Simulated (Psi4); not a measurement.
# U-revPBE/def2-SVP run of SiCl3O (SMILES [O][Si](Cl)(Cl)Cl)

What is the energy change on altering one bond length of SiCl3O at U-revPBE/def2-SVP? 

The calculation is run with Psi4 1.11.

28 further runs of the same task are left out: 27 that didn't finish, 1 set aside as unsound or not needed.

## 1. The structure to begin with

SiCl3O: 5 atoms, total charge 0, spin state doublet. SMILES: `[O][Si](Cl)(Cl)Cl`. Geometry: relaxed at PBE0-D4/def2-TZVP.

Bond lengths: O1–Si2 1.645 Å, Si2–Cl3 2.018 Å, Si2–Cl4 2.020 Å, Si2–Cl5 2.018 Å. Angles: O1–Si2–Cl3 111.8°, O1–Si2–Cl4 100.7°, O1–Si2–Cl5 111.8°, Cl3–Si2–Cl4 111.9°, Cl3–Si2–Cl5 108.6°, Cl4–Si2–Cl5 111.9°.

## 2. The energy at U-revPBE/def2-SVP

File calc.inp:

```
memory 2200 MB

molecule {
  0 2
  O      1.54012679    -2.02351873     1.96399236
  Si     0.07294343    -0.03552685     0.07747877
  Cl    -2.90356419     1.61684967     1.79618468
  Cl    -1.02574334    -2.39144841    -2.71874898
  Cl     2.41053464     2.69456048    -1.19733047
  units bohr
  symmetry c1
  no_reorient
  no_com
}

set globals {
  reference uks
  puream true
  e_convergence 1e-09
  d_convergence 1e-08
  scf_type pk
  dft_radial_points 99
  dft_spherical_points 590
  maxiter 100
}

result, w = energy("revpbe/def2-SVP", return_wfn=True)
```

On the command line:

```
$ psi4 calc.inp calc.out -n 1
```

calc.out:

```text
[...]
  Running in c1 symmetry.
[...]
  Nuclear repulsion =  433.997072803085700
[...]
  Multiplicity = 2
[...]
  Nalpha       = 37
  Nbeta        = 36
[...]
    Number of basis functions: 86
[...]
   @UKS iter   1: -1744.00495234667642    4.70316e-01   1.07232e-02 DIIS/ADIIS
[...]
   @UKS iter  18: -1744.49330901871554   -1.59162e-11   7.62443e-09 DIIS
[...]
   @S^2 Observed:                7.525614036E-01
[...]
    Orbital Energies [Eh]
    ---------------------
    Alpha Occupied:
       1A   -100.695217     2A   -100.680518     3A   -100.680458
       4A    -65.539119     5A    -18.832638     6A     -9.220100
       7A     -9.205640     8A     -9.205588     9A     -7.042486
      10A     -7.036849    11A     -7.034442    12A     -7.028123
      13A     -7.028077    14A     -7.021316    15A     -7.021263
      16A     -7.020417    17A     -7.020371    18A     -5.174858
      19A     -3.585205    20A     -3.584254    21A     -3.582990
      22A     -0.909054    23A     -0.806674    24A     -0.782326
      25A     -0.772733    26A     -0.493346    27A     -0.422794
      28A     -0.407028    29A     -0.384743    30A     -0.361896
      31A     -0.334201    32A     -0.330396    33A     -0.325505
      34A     -0.322682    35A     -0.310409    36A     -0.298358
[...]
  @UKS Final Energy: -1744.49330901871554
   => Energetics <=
    Nuclear Repulsion Energy =            433.9970728030857003
    One-Electron Energy =               -3274.7381065448066693
    Two-Electron Energy =                1210.2238627711108165
    DFT Exchange-Correlation Energy =    -113.9761380481054402
    Empirical Dispersion Energy =           0.0000000000000000
    VV10 Nonlocal Energy =                  0.0000000000000000
    Total Energy =                      -1744.4933090187155358
[...]
 Multipole Moments:
 ------------------------------------------------------------------------------------
     Multipole            Electronic (a.u.)      Nuclear  (a.u.)        Total (a.u.)
 ------------------------------------------------------------------------------------
 L = 1.  Multiply by 2.5417464519 to convert [e a0] to [Debye]
 Dipole X            :         12.2420674          -12.4769168           -0.2348494
 Dipole Y            :        -15.7323449           15.9538238            0.2214789
 Dipole Z            :         18.9039286          -19.2415694           -0.3376408
 Magnitude           :                                                    0.4671279
[...]
```

It took 30 s on 1 thread of AMD EPYC 7R43 (Zen 3), shared host; peak memory 0.79 GiB.

## 3. The distorted shape, same level

File job.py:

```python
import psi4

psi4.set_memory(2200000000)
psi4.set_num_threads(1)
psi4.set_output_file('psi4.out', False)

geom = psi4.geometry("""
0 2
O     -0.174576    -2.226532     1.578967
Si    -0.950976    -1.174532     0.580667
Cl    -2.526076    -0.300132     1.490167
Cl    -1.532376    -2.421232    -0.899033
Cl     1.275600     1.425900    -0.633600
symmetry c1
""")

psi4.set_options({
    'basis': 'def2-SVP',
    'reference': 'uks',
    'puream': True,
    'e_convergence': 1e-09,
    'd_convergence': 1e-08,
    'scf_type': 'pk',
    'dft_radial_points': 99,
    'dft_spherical_points': 590,
    'maxiter': 100,
})

e, wfn = psi4.energy('revpbe', return_wfn=True)
psi4.oeprop(wfn, 'WIBERG_LOWDIN_INDICES', 'MAYER_INDICES', 'LOWDIN_CHARGES')
print('E =', round(e, 9))
for k, v in sorted(psi4.core.scalar_variables().items()):
    print(f'{k:45s} {v:18.10f}')
```

On the command line:

```
$ python job.py
```

psi4.out:

```text
[...]
  Running in c1 symmetry.
[...]
  Nuclear repulsion =  370.894283541176662
[...]
  Multiplicity = 2
[...]
  Nalpha       = 37
  Nbeta        = 36
[...]
    Number of basis functions: 86
[...]
   @UKS iter   1: -1743.98845354453442    8.38350e-02   1.03870e-02 DIIS/ADIIS
[...]
   @UKS iter  86: -1744.38700563800012    2.27374e-13   2.85807e-09 DIIS
[...]
   @S^2 Observed:                7.597287155E-01
[...]
    Orbital Energies [Eh]
    ---------------------
    Alpha Occupied:
       1A   -100.713497     2A   -100.706229     3A   -100.657428
       4A    -65.557083     5A    -18.802421     6A     -9.238101
       7A     -9.230992     8A     -9.177439     9A     -7.061455
      10A     -7.054247    11A     -7.053135    12A     -7.052749
      13A     -7.046130    14A     -7.045754    15A     -7.005192
      16A     -6.994196    17A     -6.990054    18A     -5.192821
      19A     -3.603806    20A     -3.602216    21A     -3.599786
      22A     -0.873164    23A     -0.813478    24A     -0.797359
      25A     -0.718550    26A     -0.498652    27A     -0.424347
      28A     -0.377637    29A     -0.371623    30A     -0.344394
      31A     -0.337441    32A     -0.329600    33A     -0.304534
      34A     -0.290666    35A     -0.286047    36A     -0.280634
[...]
  @UKS Final Energy: -1744.38700563800012
   => Energetics <=
    Nuclear Repulsion Energy =            370.8942835411766623
    One-Electron Energy =               -3148.5545933499597595
    Two-Electron Energy =                1147.0963621643281840
    DFT Exchange-Correlation Energy =    -113.8230579935452482
    Empirical Dispersion Energy =           0.0000000000000000
    VV10 Nonlocal Energy =                  0.0000000000000000
    Total Energy =                      -1744.3870056380001188
[...]
 Multipole Moments:
 ------------------------------------------------------------------------------------
     Multipole            Electronic (a.u.)      Nuclear  (a.u.)        Total (a.u.)
 ------------------------------------------------------------------------------------
 L = 1.  Multiply by 2.5417464519 to convert [e a0] to [Debye]
 Dipole X            :         -1.1993752            0.2112045           -0.9881706
 Dipole Y            :          0.9675558           -0.9288019            0.0387540
 Dipole Z            :         -1.0608217            0.7901237           -0.2706980
 Magnitude           :                                                    1.0253100
[...]
```

The script printed:

```text
E = -1744.387005638
CURRENT ENERGY                                  -1744.3870056380
CURRENT REFERENCE ENERGY                        -1744.3870056380
DD SOLVATION ENERGY                                 0.0000000000
DFT FUNCTIONAL TOTAL ENERGY                     -1744.3870056380
DFT TOTAL ENERGY                                -1744.3870056380
DFT VV10 ENERGY                                     0.0000000000
DFT XC ENERGY                                    -113.8230579935
GRID ELECTRONS ALPHA                               36.9999992233
GRID ELECTRONS BETA                                35.9999992478
GRID ELECTRONS TOTAL                               72.9999984711
NUCLEAR REPULSION ENERGY                          370.8942835412
ONE-ELECTRON ENERGY                             -3148.5545933500
PCM POLARIZATION ENERGY                             0.0000000000
PE ENERGY                                           0.0000000000
SCF ITERATION ENERGY                            -1744.3870056380
SCF ITERATIONS                                     86.0000000000
SCF TOTAL ENERGY                                -1744.3870056380
TWO-ELECTRON ENERGY                              1147.0963621643
XC GRID RADIAL POINTS                              99.0000000000
XC GRID SPHERICAL POINTS                          590.0000000000
XC GRID TOTAL POINTS                           272981.0000000000
```

It took 98 s on 1 thread of AMD EPYC 7R43 (Zen 3), shared host; peak memory 0.73 GiB.

## 4. Outcome

At U-revPBE/def2-SVP:

| quantity | value |
| --- | --- |
| first shape: total energy | -1744.49331 Eh |
| first shape: dipole moment | 1.19 D |
| first shape: HOMO energy (highest over α and β) | -7.48 eV |
| first shape: LUMO energy (lowest over α and β) | -6.80 eV |
| first shape: ⟨S²⟩ | 0.753 |
| distorted shape: total energy | -1744.38701 Eh |
| distorted shape: dipole moment | 2.61 D |
| distorted shape: HOMO energy (highest over α and β) | -7.01 eV |
| distorted shape: LUMO energy (lowest over α and β) | -6.96 eV |
| distorted shape: ⟨S²⟩ | 0.760 |
| energy change with the Si2–Cl5 bond stretched from 2.018 to 3.632 Å | 2.893 eV |

With the Si2–Cl5 bond stretched from 2.018 to 3.632 Å the energy rises by 2.89 eV (67 kcal/mol). The first shape isn't relaxed at this level, so the change isn't measured from a minimum.
